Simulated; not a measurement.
# Ni3O2: response properties, part 2 of 2

This session takes Ni3O2 and sets out to derive Seebeck coefficients and conductivity over τ and compute the clamped-ion elastic constants.

DFT PBE, scalar-relativistic, plane waves, PAW. Earlier steps stand in the parts before. This is a trial structure built by rule; it need not be a known or stable form of this composition.

### 3 The clamped-ion tensor

The input, input.yaml:

```yaml
crystal:
  lattice:
    - [2.9115276608, 1.6809712787, 1.9737397113]
    - [-2.9115276608, 1.6809712787, 1.9737397113]
    - [0.0, -3.3619425574, 1.9737397113]
  atoms:
    - { symbol: Ni, position: [0.5, 7.276e-07, 0.9999992724] }
    - { symbol: Ni, position: [0.9999992724, 0.5, 7.276e-07] }
    - { symbol: Ni, position: [7.276e-07, 0.9999992724, 0.5] }
    - { symbol: O, position: [0.2696490992, 0.2696490992, 0.2696490992] }
    - { symbol: O, position: [0.7303509008, 0.7303509008, 0.7303509008] }
basis:
  ecutwfc: 420
kpoints:
  mp_grid: { grid: [12, 12, 12] }
hamiltonian:
  xc: pbe
scf:
  occupations: { method: fermi_dirac, width: 0.15 }
output:
  forces: true
  stress: true
  eigenvalues: true
elastic:
  mode: clamped_ion
  amplitude: 0.005
  stencil: two_point
```

Launch:

```
dft run input.yaml --threads 2 --pin off --max-ram 7168MiB --backend cpu --events-out ev --progress --plain --runs-dir out
```

Output:

```text
Warning: the atoms were moved onto the symmetric positions of the space group found under crystal.symmetry.tolerance 1.0e-5 (fractional; no operation is sought that the atoms, as they stand in a round, miss by more than twice it, and no atom is moved by as much as it), and the run uses the moved positions. Before a round's move an operation carried an atom to 8.47e-6 Å from where it should land, the largest such distance. Atom 0 (counting from 0) moved farthest, by 4.24e-6 Å; the longest move in fractions of the cell, of whichever atom, is 0.10 of the tolerance, in 1 round. To run the atoms as typed, lower crystal.symmetry.tolerance until the operations that they miss are no longer found, or set crystal.symmetry.detect: false (a key that needs symmetry detection or time reversal refuses this as the deck is read). The positions used, in the order of the run's atom list: position: [0.5, -2.2244779260792436e-17, 1.0]; position: [1.0, 0.5, -2.2244779260792436e-17]; position: [-2.2244779260792436e-17, 1.0, 0.5]; position: [0.2696490992, 0.2696490992, 0.2696490992]; position: [0.7303509008, 0.7303509008, 0.7303509008]; The lattice was moved too: crystal.lattice keeps the space group found at crystal.symmetry.tolerance 1.0e-5 only nearly: the operation that it misses by the most changes a squared length by the fraction 1.64e-11. The run uses the lattice that is a stretch of the typed one, with no rotation, onto the one that keeps every operation to a double's rounding (on a very oblique basis the stretch itself rounds by more); the deck's lattice vector that moved farthest moved by 1.59e-11 Å. To run the lattice as typed, set crystal.symmetry.detect: false, as for the atoms. crystal.lattice made exact, in Å and degrees: [[2.9115276607862115, 1.6809712787079607, 1.9737397113], [-2.9115276607862115, 1.6809712787079607, 1.9737397113], [0.0, -3.3619425574159214, 1.9737397113]]. Pasted over the deck's crystal.lattice, beside positions in fractional coordinates, it runs the same cell (given as lengths and angles, that cell in the form's own orientation, a rigid turn of the misfit's size from the one run here, for which a checkpoint.post_process_only pass over this run's state can be refused: where this run relaxes nothing, give such a pass this deck's own crystal.lattice, as typed; behind a relaxation, as crystal.lattice, the state's own cell, identity.cell in its checkpoint.json), and a matrix so pasted ends this notice, except on a very skew basis of the lattice, where the rounding of the pasted numbers themselves can read as a misfit: the cell is then moved again, and that move is told again. The lattice as run is in this notice's lattice.as_run_ang field (Run.prep()["deck_notices"] in Python, the deck_notice line of an events file, deck_notices of dft run --dry-run=json, or deck_notices in record.json in the deck's checkpoint.write directory).
Warning: RAYON_NUM_THREADS=2 ignored (pool sized by the plan → 2); use --threads N
band count auto-derived: 42 (N_el = 66.0; filled up to band 33; 40 by the electrons, moments and atoms)
Engine: dft, x86_64-unknown-linux-gnu
Pseudopotentials: kind: paw
Pseudopotential: Ni, paw, valence charge 18, recommended cutoff 420 eV (normal), Ni.paw
Pseudopotential: O, paw, valence charge 6, recommended cutoff 420 eV (normal), O.paw
Functional definition: PBE
  parameter kappa = 0.804
  parameter beta = 0.06672455060314922
  exchange = pbe_x(kappa = kappa, mu = beta*pi^2/3)
  correlation = pbe_c(beta = beta)
Crystal: 5 atoms, lattice volume = 57.959 Å³
Basis set: ecut = 420 eV, 1153 PW (Γ), exchange–correlation on 54×54×54 points (8 copies of the dense FFT grid, shifted against one another)
Bands: 42, of which v1, the nominal top of the filled ones, is band 33 counted from 1 (32 counted from 0)
Symmetry: 12 space group operations
Space group: R-3m (ITA 166), of the structure as read, at distance tolerance 3.9e-5 Å
k-points: 189 of 1728
Non-local potential: Ni, projectors of the file, l = 0: 3, l = 1: 2, l = 2: 3, l = 3: 1
Non-local potential: O, projectors of the file, l = 0: 2, l = 1: 2, l = 2: 1
PAW form: soft (Blöchl's): semilocal exchange-correlation on the pseudo side does not see the compensation charge
PAW one-centre angular grid: Ni, 590 points (default); XC on 64 Gauss nodes
PAW one-centre angular grid: O, 110 points (default); XC on 64 Gauss nodes
Initial density: superposition of atomic densities (neutral atoms: chi_scale 0, normalization atom), corrected by the library's trained network
Initial wavefunctions: pseudopotential atomic-orbital guess
Functional: x = pbe(κ = 0.804, μ = 0.2195149727645171), c = pbe(β = 0.06672455060314922)
SCF iter   1: F=—  HF=-18651.446524 eV  |F-HF|=—  |Δ(HF+E_count)|=         —  Δρ=1.84e-2  dr2=9.62e-2  ethr=1.77e-3  ⟨swp⟩=5.4  Hψ=29732  notcnv=0  defer=154
preconditioner: auto → LDOS  [metal: Δε(μ)=0.002 eV  Ē_g=10.349 eV  σ=0.150 eV  W_gap=0.00  n_scr=24 (ndim 8)  ℏωp=31.6 eV  f_vac=0.047  D(μ)=4.79/eV (n_scr^D=62)  β→1.0]
SCF iter   2: F=—  HF=-18651.458513 eV  |F-HF|=—  |Δ(HF+E_count)|=   1.20e-2  Δρ=1.94e-2  dr2=1.05e-1  ethr=1.46e-4  ⟨swp⟩=2.0  Hψ=16053  notcnv=0  defer=286
SCF iter   3: F=—  HF=-18651.439201 eV  |F-HF|=—  |Δ(HF+E_count)|=   1.93e-2  Δρ=1.14e-2  dr2=4.18e-2  ethr=1.46e-4  ⟨swp⟩=2.0  Hψ=14080  notcnv=0  defer=286
SCF iter   4: F=—  HF=-18651.432197 eV  |F-HF|=—  |Δ(HF+E_count)|=   7.00e-3  Δρ=5.32e-3  dr2=9.34e-3  ethr=6.34e-5  ⟨swp⟩=1.2  Hψ=8234  notcnv=0  defer=286
SCF iter   5: F=—  HF=-18651.430564 eV  |F-HF|=—  |Δ(HF+E_count)|=   1.63e-3  Δρ=1.46e-3  dr2=7.97e-4  ethr=1.41e-5  ⟨swp⟩=2.5  Hψ=10066  notcnv=0  defer=286
SCF iter   6: F=—  HF=-18651.430467 eV  |F-HF|=—  |Δ(HF+E_count)|=   9.67e-5  Δρ=1.28e-4  dr2=4.77e-6  ethr=1.21e-6  ⟨swp⟩=2.3  Hψ=9898  notcnv=0  defer=283
SCF iter   7: F=—  HF=-18651.430490 eV  |F-HF|=—  |Δ(HF+E_count)|=   2.34e-5  Δρ=2.46e-5  dr2=1.05e-7  ethr=7.23e-9  ⟨swp⟩=2.3  Hψ=13196  notcnv=0  defer=275
SCF iter   8: F=—  HF=-18651.430491 eV  |F-HF|=—  |Δ(HF+E_count)|=   3.22e-7  Δρ=8.68e-6  dr2=2.63e-8  ethr=1.60e-10  ⟨swp⟩=2.0  Hψ=12527  notcnv=0  defer=275
SCF iter   9: F=—  HF=-18651.430491 eV  |F-HF|=—  |Δ(HF+E_count)|=   7.55e-9  Δρ=9.53e-7  dr2=2.55e-10  ethr=3.98e-11  ⟨swp⟩=2.4  Hψ=11024  notcnv=0  defer=275
SCF iter  10: F=—  HF=-18651.430491 eV  |F-HF|=—  |Δ(HF+E_count)|=  3.71e-10  Δρ=1.55e-7  dr2=4.39e-12  ethr=3.87e-13 (applied; sched 1.00e-12)  ⟨swp⟩=2.0  Hψ=13056  notcnv=0  defer=285
[... 2 lines left out ...]
SCF 1 converged in 12 iterations: F = -18651.430491 eV  dr2 = 4.57e-14
Crystal: 5 atoms, lattice volume = 57.669 Å³
Symmetry: 4 space group operations
k-points: 476 of 1728
Initial density: handed on by an earlier stage of this run
Initial wavefunctions: those handed on with the density
[... 2 lines left out ...]
preconditioner: auto → LDOS  [metal: Δε(μ)=0.004 eV  Ē_g=10.361 eV  σ=0.150 eV  W_gap=0.01  n_scr=24 (ndim 8)  ℏωp=31.7 eV  f_vac=0.047  D(μ)=4.88/eV (n_scr^D=62)  β→1.0]
[... 13 lines left out ...]
SCF 2 converged in 14 iterations: F = -18651.429016 eV  dr2 = 1.57e-15
Crystal: 5 atoms, lattice volume = 58.249 Å³
[... 2 lines left out ...]
preconditioner: auto → LDOS  [metal: Δε(μ)=0.001 eV  Ē_g=10.282 eV  σ=0.150 eV  W_gap=0.00  n_scr=24 (ndim 8)  ℏωp=31.5 eV  f_vac=0.049  D(μ)=4.96/eV (n_scr^D=74)  β→1.0]
[... 9 lines left out ...]
SCF 3 converged in 10 iterations: F = -18651.429053 eV  dr2 = 6.42e-14
Basis set: ecut = 420 eV, 1141 PW (Γ), exchange–correlation on 54×54×54 points (8 copies of the dense FFT grid, shifted against one another)
[... 2 lines left out ...]
preconditioner: auto → LDOS  [metal: Δε(μ)=0.002 eV  Ē_g=10.349 eV  σ=0.150 eV  W_gap=0.00  n_scr=24 (ndim 8)  ℏωp=31.7 eV  f_vac=0.047  D(μ)=4.86/eV (n_scr^D=62)  β→1.0]
[... 10 lines left out ...]
SCF 4 converged in 11 iterations: F = -18651.429992 eV  dr2 = 4.00e-14
Basis set: ecut = 420 eV, 1159 PW (Γ), exchange–correlation on 54×54×54 points (8 copies of the dense FFT grid, shifted against one another)
[... 2 lines left out ...]
preconditioner: auto → LDOS  [metal: Δε(μ)=0.008 eV  Ē_g=10.292 eV  σ=0.150 eV  W_gap=0.01  n_scr=24 (ndim 8)  ℏωp=31.5 eV  f_vac=0.049  D(μ)=4.96/eV (n_scr^D=74)  β→1.0]
[... 8 lines left out ...]
SCF 5 converged in 9 iterations: F = -18651.430011 eV  dr2 = 6.83e-14
[... 2 lines left out ...]
preconditioner: auto → LDOS  [metal: Δε(μ)=0.005 eV  Ē_g=10.322 eV  σ=0.150 eV  W_gap=0.01  n_scr=24 (ndim 8)  ℏωp=31.6 eV  f_vac=0.048  D(μ)=4.92/eV (n_scr^D=70)  β→1.0]
[... 11 lines left out ...]
SCF 6 converged in 12 iterations: F = -18651.430187 eV  dr2 = 9.03e-14
iter 1 solved again at ethr=1.62e-9 eV; its pass at ethr=3.10e-3 eV (dr2=1.07e-6 eV) is discarded
SCF iter   1: F=—  HF=-18651.429781 eV  |F-HF|=—  |Δ(HF+E_count)|=         —  Δρ=2.93e-4  dr2=1.05e-6  ethr=1.62e-9  ⟨swp⟩=2.8  Hψ=82286  notcnv=0  defer=249
preconditioner: auto → LDOS  [metal: Δε(μ)=0.000 eV  Ē_g=10.321 eV  σ=0.150 eV  W_gap=0.00  n_scr=24 (ndim 8)  ℏωp=31.6 eV  f_vac=0.048  D(μ)=4.92/eV (n_scr^D=66)  β→1.0]
SCF iter   2: F=—  HF=-18651.430182 eV  |F-HF|=—  |Δ(HF+E_count)|=   4.01e-4  Δρ=1.23e-5  dr2=4.88e-8  ethr=1.60e-9  ⟨swp⟩=2.3  Hψ=24122  notcnv=0  defer=249
SCF iter   3: F=—  HF=-18651.430182 eV  |F-HF|=—  |Δ(HF+E_count)|=   2.71e-8  Δρ=2.30e-5  dr2=1.60e-7  ethr=7.40e-11  ⟨swp⟩=2.0  Hψ=35728  notcnv=0  defer=249
SCF iter   4: F=—  HF=-18651.430182 eV  |F-HF|=—  |Δ(HF+E_count)|=   3.81e-8  Δρ=1.24e-6  dr2=3.76e-10  ethr=7.40e-11  ⟨swp⟩=2.0  Hψ=33878  notcnv=0  defer=249
SCF iter   5: F=—  HF=-18651.430182 eV  |F-HF|=—  |Δ(HF+E_count)|=  9.46e-11  Δρ=4.27e-7  dr2=4.88e-11  ethr=5.70e-13 (applied; sched 1.00e-12)  ⟨swp⟩=2.0  Hψ=31905  notcnv=0  defer=359
SCF iter   6: F=—  HF=-18651.430182 eV  |F-HF|=—  |Δ(HF+E_count)|=    0.00e0  Δρ=2.26e-7  dr2=1.96e-11  ethr=7.39e-14 (applied; sched 1.00e-12)  ⟨swp⟩=1.0  Hψ=19252  notcnv=0  defer=739
SCF iter   7: F=—  HF=-18651.430182 eV  |F-HF|=—  |Δ(HF+E_count)|=    0.00e0  Δρ=1.11e-7  dr2=4.89e-12  ethr=2.96e-14 (applied; sched 1.00e-12)  ⟨swp⟩=1.0  Hψ=19252  notcnv=0  defer=739
SCF iter   8: F=—  HF=-18651.430182 eV  |F-HF|=—  |Δ(HF+E_count)|=  1.09e-11  Δρ=2.62e-8  dr2=2.76e-13  ethr=7.41e-15 (applied; sched 1.00e-12)  ⟨swp⟩=2.0  Hψ=23786  notcnv=0  defer=740
SCF iter   9: F=-18651.430182 eV  HF=-18651.430182 eV  |F-HF|=3.64e-12  |Δ(HF+E_count)|=  3.64e-12  Δρ=4.41e-9  dr2=4.98e-15  ethr=1.00e-12  ⟨swp⟩=4.0  Hψ=68402  notcnv=0
SCF 7 converged in 9 iterations: F = -18651.430182 eV  dr2 = 4.98e-15
SCF converged after 12 iterations
Free energy (F): -18651.430491 eV
Harris-Foulkes:  -18651.430491 eV  (|F-HF|=3.64e-12)
Internal energy: -18651.053176 eV  (E = F + TS)
E sigma→0 (E₀):  -18651.241833 eV
Entropy (-TS):   -0.377314 eV (-75.463 meV/atom)
Fermi energy:    11.201077 eV
--- Per-component energies (eV) ---
  E_band       = -1200.551317
  E_kinetic    = 1190.706698
  E_local      = -13416.996205  (includes V_loc(G=0)·N_el)
  E_nonlocal   = 2013.178893
  E_hartree    = 5588.721614
  E_xc         = -396.469790
  E_vxc        = -508.991951  (∫ρ·V_xc dr)
  E_paw        = -5210.259175  (= ΣΔE_a)
  E_vpaw       = -1655.898302  (= ΣTr[D̂ρ^β])
  E_aug_tail   = 0.006345  (compensation charges beyond the density's cutoff)
  E_ewald      = -8419.941557
  E_smearing   = -0.377314  (= −TS)
  E_closure    = 0.000000  (closes the sum)
  Σ components = -18651.430491   (vs F -18651.430491, Δ=0.00e0)
--- Forces (eV/Å), atoms counted from 1 ---
  atom   1  Ni     0.00000000     0.00000000    -0.00000000
  atom   2  Ni    -0.00000000     0.00000000     0.00000000
  atom   3  Ni     0.00000000    -0.00000000     0.00000000
  atom   4  O      0.00000000    -0.00000000    -0.00040119
  atom   5  O      0.00000000     0.00000000     0.00040119
  max |Σ_I F_I| component: 9.25e-18 eV/Å
--- Stress (GPa, compression-positive) ---
       -0.000146      -0.000000       0.000000
       -0.000000      -0.000146      -0.000000
        0.000000       0.000000      -0.002636
  P = ⅓ Tr σ = -0.0010 GPa (-0.010 kbar)
--- Band table (eV; the first three rows and the last of 189) ---
  k-point 0: bands = ["-91.8830", "-91.8715", "-91.8715", "-52.8388", "-52.8137", "-52.8137", "-52.1465", "-52.1465", "-52.0748", "-51.9200", "-51.8923", "-51.8923", "-8.6487", "-7.4482", "4.3092", "4.3092", "4.9127", "6.7528", "7.0122", "7.0122", "8.5619", "8.7081", "8.7081", "9.0161", "9.0161", "10.1005", "10.1005", "10.1436", "10.3623", "10.6110", "10.6110", "11.0119", "11.2731", "12.6593", "12.6593", "13.7345", "14.2604", "14.2604", "21.6335", "22.6321", "22.6321", "24.0537"]
  k-point 1: bands = ["-91.8828", "-91.8717", "-91.8715", "-52.8385", "-52.8141", "-52.8137", "-52.1463", "-52.1453", "-52.0759", "-51.9196", "-51.8929", "-51.8925", "-8.6285", "-7.4680", "4.3328", "4.3330", "4.9505", "6.6759", "6.9398", "6.9920", "8.4158", "8.7313", "8.8293", "9.0630", "9.0853", "10.0939", "10.1334", "10.1496", "10.3604", "10.5923", "10.5960", "11.0133", "11.2209", "12.3411", "12.6420", "13.7655", "14.3958", "14.6179", "21.3880", "22.5071", "22.5868", "23.8752"]
  k-point 2: bands = ["-91.8823", "-91.8722", "-91.8715", "-52.8374", "-52.8152", "-52.8137", "-52.1459", "-52.1419", "-52.0789", "-51.9186", "-51.8944", "-51.8930", "-8.5693", "-7.5262", "4.4003", "4.4040", "5.0609", "6.4511", "6.7564", "6.9547", "8.2134", "8.7927", "8.9663", "9.1862", "9.2603", "10.0724", "10.1447", "10.2274", "10.3566", "10.5395", "10.5567", "11.0010", "11.0932", "11.7779", "12.5976", "13.9184", "14.7602", "15.2203", "20.8312", "22.2969", "22.4445", "23.6256"]
  k-point 188: bands = ["-91.8777", "-91.8777", "-91.8705", "-52.8453", "-52.8111", "-52.8111", "-52.1704", "-52.0992", "-52.0992", "-51.9139", "-51.9139", "-51.8769", "-8.2822", "-7.6299", "4.4082", "4.4082", "5.5617", "5.9173", "5.9173", "6.9249", "8.0469", "8.0469", "9.2682", "9.4493", "9.4493", "9.7261", "10.1531", "10.1531", "10.2491", "10.6496", "10.6496", "10.6847", "11.8962", "11.8962", "12.0997", "15.7166", "15.9245", "15.9245", "17.9451", "17.9451", "21.5567", "21.8873"]
--- Elastic constants: 3 strain directions × 2 members + reference (group order 12) ---
  dense FFT box of the reference and of every strained cell: 27×27×27
  strains applied: 11, 33, 23; error gains: componentwise 1.00 (the most a stress slope's error grows in a printed constant), spectral 1.41 (1 for all six strains in a standard setting)
  C = ∂σ_k/∂η_j (tension-positive GPa; Voigt order 11 22 33 23 13 12):
       318.159    146.960     90.081    -56.323     -0.000     -0.000
       146.960    318.159     90.081     56.323     -0.000      0.000
        90.091     90.091    109.610      0.000     -0.000     -0.000
       -56.335     56.335      0.000     65.915     -0.000     -0.000
        -0.000      0.000      0.000     -0.000     65.915    -56.335
         0.000      0.000      0.000     -0.000    -56.323     85.599
  reference stress σ⁰ (GPa):      0.000      0.000      0.003      0.000     -0.000      0.000
  C* (energy form; C + prestress term) asymmetry max|C*_kj − C*_jk| = 1.239e-2 GPa — a small one proves nothing (zero by symmetry where the batch's group is 432, −43m or m−3m); a large one is finite-difference/SCF noise where every solve meets its electron count
  moduli (Voigt/Reuss/Hill, GPa): K = 155.58/107.26/131.42   G = 71.41/33.43/52.42   E = 138.80   ν = 0.324
  mechanically stable: yes (min eigenvalue of sym C = 18.57 GPa)
  strain η (Voigt 11):  stress-route row diagonal C_11 = 318.16 GPa, energy-path curvature d²(F+E_count+ΔE)/dδ²/Ω₀ = 317.98 GPa
         δ    σ_11 (GPa)             F (eV)   n_scf  n_hpsi   n_pw
    -5.000e-3      -1.6167      -18651.4290158      14  441219   1153
     5.000e-3       1.5648      -18651.4290527      10  384900   1156
  strain η (Voigt 33):  stress-route row diagonal C_33 = 109.61 GPa, energy-path curvature d²(F+E_count+ΔE)/dδ²/Ω₀ = 109.37 GPa
         δ    σ_33 (GPa)             F (eV)   n_scf  n_hpsi   n_pw
    -5.000e-3      -0.5555      -18651.4299923      11  162102   1147
     5.000e-3       0.5405      -18651.4300114       9  143021   1159
  strain η (Voigt 23):  stress-route row diagonal C_44 = 65.91 GPa, energy-path curvature d²(F+E_count+ΔE)/dδ²/Ω₀ = 65.71 GPa
         δ    σ_23 (GPa)             F (eV)   n_scf  n_hpsi   n_pw
    -5.000e-3      -0.3310      -18651.4301868      12  416935   1153
     5.000e-3       0.3282      -18651.4301822       9  346811   1153
```

Run time: 3 min. Hardware: 2 threads of Intel Xeon Platinum 8259CL at 2.50GHz (Skylake/Cascade Lake), shared host; peak memory 1.2 GiB.

Young's modulus by Cartesian direction:

| direction | E (GPa) |
| --- | --- |
| (1, 0, 0) | 121 |
| (0, 1, 0) | 121 |
| (0, 0, 1) | 75 |
| (1, 1, 0) | 121 |
| (1, 0, 1) | 78 |
| (0, 1, 1) | 141 |
| (1, 1, 1) | 60 |

### 4 Summary of results

The summary covers parts 1 to 2.

```
                                     quantity                 value
plasma energy from the transport run at 300 K         2.86, 2.45 eV
             states at the chemical potential  4.13 per eV per cell
                  C11, C12, C44 (clamped-ion)      318, 147, 66 GPa
                  C33, C13, C66 (clamped-ion)       110, 90, 86 GPa
                 B, G, E (Hill) (clamped-ion)      131, 52, 139 GPa
                  Poisson ratio (clamped-ion)                  0.32
```

What this shows: The conductivity over τ varies by a factor of 1.4 between the axes. κe/(σT) is 2.65×10⁻⁸ W·Ω/K², against 2.44 for the Wiedemann–Franz law. With the atoms clamped, the diagonal constants are upper bounds for a structure at a true minimum. A semilocal functional can close a small gap, so the metal found here is not certain. Spin polarisation is off in the runs that give these values; a magnetic solution could lie lower. For a metal these values are sensitive to the k mesh.
